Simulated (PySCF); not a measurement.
# From one method to the next for BiC, part 2 of 4

PySCF 2.14.0; each run moves one setting of the base script, with the edits that it forces. The steps go on from the part before.

## (4) X3lyp (UKS)

Variant 2 changes functional: none (Hartree–Fock) → x3lyp; SCF type: UHF → UKS; step after the SCF: mp2 → analyze.

input.py

```python
from pyscf import gto, dft

mol = gto.M(
    atom='Bi 0 0 0; C 0 0 2.061',
    basis='jorge-dzp',
    charge=0,
    spin=1,
    verbose=4,
)
mf = dft.UKS(mol, xc='x3lyp')
mf.kernel()
mf.analyze()
print('orbital energies (hartree):', [e[max(0, n-3):n+3].round(4) for e, n in zip(mf.mo_energy, mol.nelec)])
```

On the command line:

```bash
> OMP_NUM_THREADS=1 python input.py
```

Output:

```text
[... 37 set-up lines left out, the same as in an earlier log ...]
XC functionals = x3lyp
    X. Xu and W. A. Goddard.,  Proc. Natl. Acad. Sci. U. S. A. 101, 2673 (2004)
[... 11 set-up lines left out, the same as in an earlier log ...]
init E= -19787.7729672144
[... the frontier-level lines of each cycle are left out ...]

cycle= 1 E= -20055.1479682524  delta_E= -267  |g|=  1.4  |ddm|= 28.3
cycle= 2 E= -20052.1186047962  delta_E= 3.03  |g|= 2.12  |ddm|= 4.69
cycle= 3 E= -20054.661873632  delta_E= -2.54  |g|= 1.01  |ddm|= 3.76
cycle= 4 E= -20055.1757590488  delta_E= -0.514  |g|= 0.86  |ddm|= 2.26
cycle= 5 E= -20055.3808368897  delta_E= -0.205  |g|= 0.646  |ddm|= 0.455
cycle= 6 E= -20055.5185481378  delta_E= -0.138  |g|= 0.456  |ddm|= 0.243
cycle= 7 E= -20055.5943451809  delta_E= -0.0758  |g|= 0.272  |ddm|= 0.264
cycle= 8 E= -20055.6447963034  delta_E= -0.0505  |g|= 0.0103  |ddm|= 0.301
cycle= 9 E= -20055.6451952599  delta_E= -0.000399  |g|= 0.00998  |ddm|= 0.0534
cycle= 10 E= -20055.6454902745  delta_E= -0.000295  |g|= 0.00571  |ddm|= 0.033
cycle= 11 E= -20055.6460457391  delta_E= -0.000555  |g|= 0.00746  |ddm|= 0.0827
cycle= 12 E= -20055.6466232319  delta_E= -0.000577  |g|= 0.00213  |ddm|= 0.148
cycle= 13 E= -20055.6466316203  delta_E= -8.39e-06  |g|= 0.00072  |ddm|= 0.0102
cycle= 14 E= -20055.6466355548  delta_E= -3.93e-06  |g|= 0.00015  |ddm|= 0.0107
cycle= 15 E= -20055.6466356633  delta_E= -1.09e-07  |g|= 4.3e-05  |ddm|= 0.00282
cycle= 16 E= -20055.6466356746  delta_E= -1.13e-08  |g|= 1.71e-05  |ddm|= 0.000982
cycle= 17 E= -20055.6466356765  delta_E= -1.86e-09  |g|= 2.47e-06  |ddm|= 0.00031
cycle= 18 E= -20055.6466356765  delta_E= -4.37e-11  |g|= 1.56e-07  |ddm|= 3.84e-05
Extra cycle  E= -20055.6466356765  delta_E= 4.37e-11  |g|= 3.06e-07  |ddm|= 6.1e-07
converged SCF energy = -20055.6466356765  <S^2> = 1.1573599  2S+1 = 2.372644
**** SCF Summaries ****
Total Energy =                      -20055.646635676454025
Nuclear Repulsion Energy =             127.865235826375539
One-electron Energy =               -27823.144661923070089
Two-electron Energy =                 7639.632790420239871
Two-electron Coulomb Energy =         8009.093555813121384
DFT Exchange-Correlation Energy =     -369.460765392881342
**** MO energy ****
                             alpha | beta                alpha | beta
MO #1   energy= -2990.45438460268  | -2990.45464895839  occ= 1 | 1
MO #2   energy= -492.172903614192  | -492.17282626561   occ= 1 | 1
MO #3   energy= -492.172448171623  | -492.172826265609  occ= 1 | 1
MO #4   energy= -492.172448171622  | -492.172678485216  occ= 1 | 1
MO #5   energy= -487.63588446003   | -487.635990755773  occ= 1 | 1
MO #6   energy= -114.679173362111  | -114.678912795785  occ= 1 | 1
MO #7   energy= -114.677615282993  | -114.678069020726  occ= 1 | 1
MO #8   energy= -114.677615282993  | -114.678069020725  occ= 1 | 1
MO #9   energy= -114.277230111987  | -114.277362999015  occ= 1 | 1
MO #10  energy= -98.7709164595777  | -98.7708420329479  occ= 1 | 1
MO #11  energy= -98.7707624653814  | -98.7707946801076  occ= 1 | 1
MO #12  energy= -98.7707624653814  | -98.7707946801072  occ= 1 | 1
MO #13  energy= -98.7703395472983  | -98.7706795777956  occ= 1 | 1
MO #14  energy= -98.7703395471463  | -98.7706795770176  occ= 1 | 1
MO #15  energy= -25.7940225021963  | -25.7943504592841  occ= 1 | 1
MO #16  energy= -24.4519445040069  | -24.4514117830967  occ= 1 | 1
MO #17  energy= -24.4502929841251  | -24.4510871432839  occ= 1 | 1
MO #18  energy= -24.4502929841247  | -24.4510871432838  occ= 1 | 1
MO #19  energy= -16.3704160774167  | -16.3702724075569  occ= 1 | 1
MO #20  energy= -16.3695553726128  | -16.3695729385343  occ= 1 | 1
MO #21  energy= -16.3695553726125  | -16.3695729385341  occ= 1 | 1
MO #22  energy= -16.3685389294749  | -16.3691616826564  occ= 1 | 1
MO #23  energy= -16.3685382847628  | -16.3691610399017  occ= 1 | 1
MO #24  energy= -10.3073096898661  | -10.2823222429157  occ= 1 | 1
MO #25  energy= -7.22763174819027  | -7.22752451350051  occ= 1 | 1
MO #26  energy= -7.22745469847086  | -7.22742871923242  occ= 1 | 1
MO #27  energy= -7.22745469847066  | -7.22742871923229  occ= 1 | 1
MO #28  energy= -7.22697070923656  | -7.22720484770937  occ= 1 | 1
MO #29  energy= -7.22696818232051  | -7.22720231968658  occ= 1 | 1
MO #30  energy= -7.22626026231953  | -7.22697513094902  occ= 1 | 1
MO #31  energy= -7.22626026231943  | -7.22697513094899  occ= 1 | 1
MO #32  energy= -4.47726635329494  | -4.47803777344217  occ= 1 | 1
MO #33  energy= -3.65534626249049  | -3.65350627426378  occ= 1 | 1
MO #34  energy= -3.65073182803587  | -3.65292226629264  occ= 1 | 1
MO #35  energy= -3.6507318280356   | -3.65292226629253  occ= 1 | 1
MO #36  energy= -1.18438729380781  | -1.18189675094301  occ= 1 | 1
MO #37  energy= -1.17398104803486  | -1.17448078847763  occ= 1 | 1
MO #38  energy= -1.17398104803461  | -1.17448078847748  occ= 1 | 1
MO #39  energy= -1.16912251539127  | -1.17323737579774  occ= 1 | 1
MO #40  energy= -1.16912234706679  | -1.17323716875011  occ= 1 | 1
MO #41  energy= -0.639546913229651 | -0.575842777351426 occ= 1 | 1
MO #42  energy= -0.397908541717828 | -0.366346364296436 occ= 1 | 1
MO #43  energy= -0.294175508134668 | -0.245533107381898 occ= 1 | 1
MO #44  energy= -0.269179269681668 | -0.245533107381596 occ= 1 | 1
MO #45  energy= -0.269179269681377 | -0.160828265542439 occ= 1 | 0
MO #46  energy= -0.107468702865265 | -0.0711975829325572 occ= 0 | 0
MO #47  energy= -0.107468702864916 | -0.0711975829324928 occ= 0 | 0
MO #48  energy= 0.0182067876047372 | 0.0324582815093662 occ= 0 | 0
MO #49  energy= 0.249449461992006  | 0.241027917319752  occ= 0 | 0
MO #50  energy= 0.249449461992343  | 0.241027917320065  occ= 0 | 0
MO #51  energy= 0.269103987233437  | 0.268387255408165  occ= 0 | 0
MO #52  energy= 0.299297437129551  | 0.319219392801274  occ= 0 | 0
MO #53  energy= 0.341976592981856  | 0.393097714293755  occ= 0 | 0
MO #54  energy= 0.367843672297961  | 0.405303542882285  occ= 0 | 0
MO #55  energy= 0.367843672297988  | 0.405303542882549  occ= 0 | 0
MO #56  energy= 0.722851073387005  | 0.76315808791685   occ= 0 | 0
MO #57  energy= 1.15939365628388   | 1.22436291662532   occ= 0 | 0
MO #58  energy= 1.15939365628398   | 1.22436291662549   occ= 0 | 0
MO #59  energy= 1.26015500248103   | 1.30831322702521   occ= 0 | 0
MO #60  energy= 1.26183656859508   | 1.32798967616876   occ= 0 | 0
MO #61  energy= 1.26183722878483   | 1.32799043765526   occ= 0 | 0
MO #62  energy= 1.49857967033498   | 1.49471906195472   occ= 0 | 0
MO #63  energy= 1.49857967033501   | 1.49471906195481   occ= 0 | 0
MO #64  energy= 1.4988063271977    | 1.49798371025311   occ= 0 | 0
MO #65  energy= 1.49880757122114   | 1.49798504710477   occ= 0 | 0
MO #66  energy= 1.52991877398164   | 1.53618669854381   occ= 0 | 0
MO #67  energy= 1.52991877398177   | 1.53618669854392   occ= 0 | 0
MO #68  energy= 1.57112678811362   | 1.58463444736993   occ= 0 | 0
MO #69  energy= 1.76506682405655   | 1.74983281132049   occ= 0 | 0
MO #70  energy= 1.76506894895704   | 1.74983467871555   occ= 0 | 0
MO #71  energy= 1.88456050722128   | 1.8915233600796    occ= 0 | 0
MO #72  energy= 1.88456050722141   | 1.89152336007982   occ= 0 | 0
MO #73  energy= 2.30130461719384   | 2.32489311707207   occ= 0 | 0
MO #74  energy= 18.3585394713794   | 18.3873205973783   occ= 0 | 0
MO #75  energy= 29.3518544832788   | 29.3511176272572   occ= 0 | 0
MO #76  energy= 135.454863113977   | 135.454059507651   occ= 0 | 0
MO #77  energy= 135.454863113978   | 135.454059507652   occ= 0 | 0
MO #78  energy= 135.548220076286   | 135.548813822544   occ= 0 | 0

To work with the spin densities directly, `use mulliken_meta_spin()` only printing them here.

 ** Mulliken spin pop alpha/beta on meta-lowdin orthogonal AOs **
 ** Mulliken Spin Density (per AO)  **
spin_pop of  0 Bi 1s       -0.00000
spin_pop of  0 Bi 2s        0.00000
spin_pop of  0 Bi 3s       -0.00001
spin_pop of  0 Bi 4s       -0.00005
spin_pop of  0 Bi 5s       -0.00020
spin_pop of  0 Bi 6s       -0.02079
spin_pop of  0 Bi 7s        0.00149
spin_pop of  0 Bi 8s        0.00063
spin_pop of  0 Bi 2px      -0.00000
spin_pop of  0 Bi 2py      -0.00000
spin_pop of  0 Bi 2pz       0.00000
spin_pop of  0 Bi 3px      -0.00001
spin_pop of  0 Bi 3py      -0.00001
spin_pop of  0 Bi 3pz       0.00000
spin_pop of  0 Bi 4px      -0.00004
spin_pop of  0 Bi 4py      -0.00004
spin_pop of  0 Bi 4pz       0.00004
spin_pop of  0 Bi 5px      -0.00005
spin_pop of  0 Bi 5py      -0.00005
spin_pop of  0 Bi 5pz       0.00016
spin_pop of  0 Bi 6px      -0.44469
spin_pop of  0 Bi 6py      -0.44469
spin_pop of  0 Bi 6pz       0.20295
spin_pop of  0 Bi 7px      -0.00011
spin_pop of  0 Bi 7py      -0.00011
spin_pop of  0 Bi 7pz       0.00584
spin_pop of  0 Bi 8px      -0.00019
spin_pop of  0 Bi 8py      -0.00019
spin_pop of  0 Bi 8pz       0.00008
spin_pop of  0 Bi 3dxy      0.00000
spin_pop of  0 Bi 3dyz      0.00000
spin_pop of  0 Bi 3dz^2     0.00000
spin_pop of  0 Bi 3dxz      0.00000
spin_pop of  0 Bi 3dx2-y2    0.00000
spin_pop of  0 Bi 4dxy      0.00000
spin_pop of  0 Bi 4dyz      0.00000
spin_pop of  0 Bi 4dz^2    -0.00000
spin_pop of  0 Bi 4dxz      0.00000
spin_pop of  0 Bi 4dx2-y2    0.00000
spin_pop of  0 Bi 5dxy      0.00000
spin_pop of  0 Bi 5dyz      0.00022
spin_pop of  0 Bi 5dz^2     0.00016
spin_pop of  0 Bi 5dxz      0.00022
spin_pop of  0 Bi 5dx2-y2    0.00000
spin_pop of  0 Bi 6dxy     -0.00001
spin_pop of  0 Bi 6dyz      0.00017
spin_pop of  0 Bi 6dz^2    -0.00012
spin_pop of  0 Bi 6dxz      0.00017
spin_pop of  0 Bi 6dx2-y2   -0.00001
spin_pop of  0 Bi 4f-3     -0.00000
spin_pop of  0 Bi 4f-2     -0.00000
spin_pop of  0 Bi 4f-1      0.00000
spin_pop of  0 Bi 4f+0      0.00000
spin_pop of  0 Bi 4f+1      0.00000
spin_pop of  0 Bi 4f+2     -0.00000
spin_pop of  0 Bi 4f+3     -0.00000
spin_pop of  0 Bi 5f-3      0.00000
spin_pop of  0 Bi 5f-2     -0.00000
spin_pop of  0 Bi 5f-1      0.00016
spin_pop of  0 Bi 5f+0      0.00019
spin_pop of  0 Bi 5f+1      0.00016
spin_pop of  0 Bi 5f+2     -0.00000
spin_pop of  0 Bi 5f+3      0.00000
spin_pop of  1 C 1s       -0.00001
spin_pop of  1 C 2s        0.14703
spin_pop of  1 C 3s        0.00232
spin_pop of  1 C 4s        0.00013
spin_pop of  1 C 2px       0.44301
spin_pop of  1 C 2py       0.44301
spin_pop of  1 C 2pz       0.65946
spin_pop of  1 C 3px       0.00156
spin_pop of  1 C 3py       0.00156
spin_pop of  1 C 3pz      -0.00046
spin_pop of  1 C 3dxy      0.00000
spin_pop of  1 C 3dyz     -0.00003
spin_pop of  1 C 3dz^2     0.00116
spin_pop of  1 C 3dxz     -0.00003
spin_pop of  1 C 3dx2-y2    0.00000
 ** Mulliken Spin Density (per atom)  **
spin density of  0 Bi =     -0.69872
spin density of  1 C =      1.69872
 ** Mulliken pop alpha/beta on meta-lowdin orthogonal AOs **
 ** Mulliken pop       alpha | beta **
pop of  0 Bi 1s        0.99952 | 0.99952
pop of  0 Bi 2s        0.99471 | 0.99471
pop of  0 Bi 3s        0.98349 | 0.98350
pop of  0 Bi 4s        0.96529 | 0.96534
pop of  0 Bi 5s        0.95582 | 0.95602
pop of  0 Bi 6s        0.84166 | 0.86245
pop of  0 Bi 7s        0.07279 | 0.07131
pop of  0 Bi 8s        0.06045 | 0.05982
pop of  0 Bi 2px       0.99751 | 0.99751
pop of  0 Bi 2py       0.99751 | 0.99751
pop of  0 Bi 2pz       0.99751 | 0.99751
pop of  0 Bi 3px       0.99671 | 0.99672
pop of  0 Bi 3py       0.99671 | 0.99672
pop of  0 Bi 3pz       0.99670 | 0.99670
pop of  0 Bi 4px       0.99566 | 0.99570
pop of  0 Bi 4py       0.99566 | 0.99570
pop of  0 Bi 4pz       0.99568 | 0.99564
pop of  0 Bi 5px       0.99712 | 0.99717
pop of  0 Bi 5py       0.99712 | 0.99717
pop of  0 Bi 5pz       0.99723 | 0.99707
pop of  0 Bi 6px       0.32905 | 0.77374
pop of  0 Bi 6py       0.32905 | 0.77374
pop of  0 Bi 6pz       0.47903 | 0.27608
pop of  0 Bi 7px       0.00107 | 0.00118
pop of  0 Bi 7py       0.00107 | 0.00118
pop of  0 Bi 7pz       0.00881 | 0.00297
pop of  0 Bi 8px       0.01269 | 0.01289
pop of  0 Bi 8py       0.01269 | 0.01289
pop of  0 Bi 8pz       0.01271 | 0.01263
pop of  0 Bi 3dxy      1.00000 | 1.00000
pop of  0 Bi 3dyz      1.00000 | 1.00000
pop of  0 Bi 3dz^2     1.00000 | 1.00000
pop of  0 Bi 3dxz      1.00000 | 1.00000
pop of  0 Bi 3dx2-y2    1.00000 | 1.00000
pop of  0 Bi 4dxy      0.99979 | 0.99979
pop of  0 Bi 4dyz      0.99978 | 0.99978
pop of  0 Bi 4dz^2     0.99976 | 0.99976
pop of  0 Bi 4dxz      0.99978 | 0.99978
pop of  0 Bi 4dx2-y2    0.99979 | 0.99979
pop of  0 Bi 5dxy      0.99999 | 0.99999
pop of  0 Bi 5dyz      0.99955 | 0.99933
pop of  0 Bi 5dz^2     0.99794 | 0.99778
pop of  0 Bi 5dxz      0.99955 | 0.99933
pop of  0 Bi 5dx2-y2    0.99999 | 0.99999
pop of  0 Bi 6dxy      0.00021 | 0.00022
pop of  0 Bi 6dyz      0.00052 | 0.00036
pop of  0 Bi 6dz^2     0.00066 | 0.00078
pop of  0 Bi 6dxz      0.00052 | 0.00036
pop of  0 Bi 6dx2-y2    0.00021 | 0.00022
pop of  0 Bi 4f-3      0.99936 | 0.99936
pop of  0 Bi 4f-2      0.99936 | 0.99936
pop of  0 Bi 4f-1      0.99936 | 0.99936
pop of  0 Bi 4f+0      0.99936 | 0.99936
pop of  0 Bi 4f+1      0.99936 | 0.99936
pop of  0 Bi 4f+2      0.99936 | 0.99936
pop of  0 Bi 4f+3      0.99936 | 0.99936
pop of  0 Bi 5f-3      0.00064 | 0.00064
pop of  0 Bi 5f-2      0.00064 | 0.00064
pop of  0 Bi 5f-1      0.00088 | 0.00071
pop of  0 Bi 5f+0      0.00107 | 0.00088
pop of  0 Bi 5f+1      0.00088 | 0.00071
pop of  0 Bi 5f+2      0.00064 | 0.00064
pop of  0 Bi 5f+3      0.00064 | 0.00064
pop of  1 C 1s        0.99995 | 0.99997
pop of  1 C 2s        0.88545 | 0.73842
pop of  1 C 3s        0.00293 | 0.00061
pop of  1 C 4s        0.00017 | 0.00004
pop of  1 C 2px       0.66730 | 0.22428
pop of  1 C 2py       0.66730 | 0.22428
pop of  1 C 2pz       0.74901 | 0.08954
pop of  1 C 3px       0.00214 | 0.00058
pop of  1 C 3py       0.00214 | 0.00058
pop of  1 C 3pz       0.00034 | 0.00080
pop of  1 C 3dxy      0.00000 | 0.00000
pop of  1 C 3dyz      0.00066 | 0.00069
pop of  1 C 3dz^2     0.00195 | 0.00078
pop of  1 C 3dxz      0.00066 | 0.00069
pop of  1 C 3dx2-y2    0.00000 | 0.00000
In total            45.00000 | 44.00000
 ** Mulliken atomic charges   ( Nelec_alpha | Nelec_beta ) **
charge of  0Bi =      0.26128  (    41.02000     41.71872 )
charge of  1C =     -0.26128  (     3.98000      2.28128 )
Dipole moment(X, Y, Z, Debye):  0.00000,  0.00000, -1.54674
orbital energies (hartree): [array([-0.2942, -0.2692, -0.2692, -0.1075, -0.1075,  0.0182]), array([-0.3663, -0.2455, -0.2455, -0.1608, -0.0712, -0.0712])]
```

Wall time 17 s (1 thread of Arm Neoverse N1, shared host); peak memory 0.28 GiB.

Result: E(SCF) = -20055.646636 Eh, ⟨S²⟩ = 1.157, μ = 1.55 D.

⟨S²⟩ = 1.16 against 0.75 for a pure state: the determinant is spin-contaminated.

(Continued in part 3 of 4.)
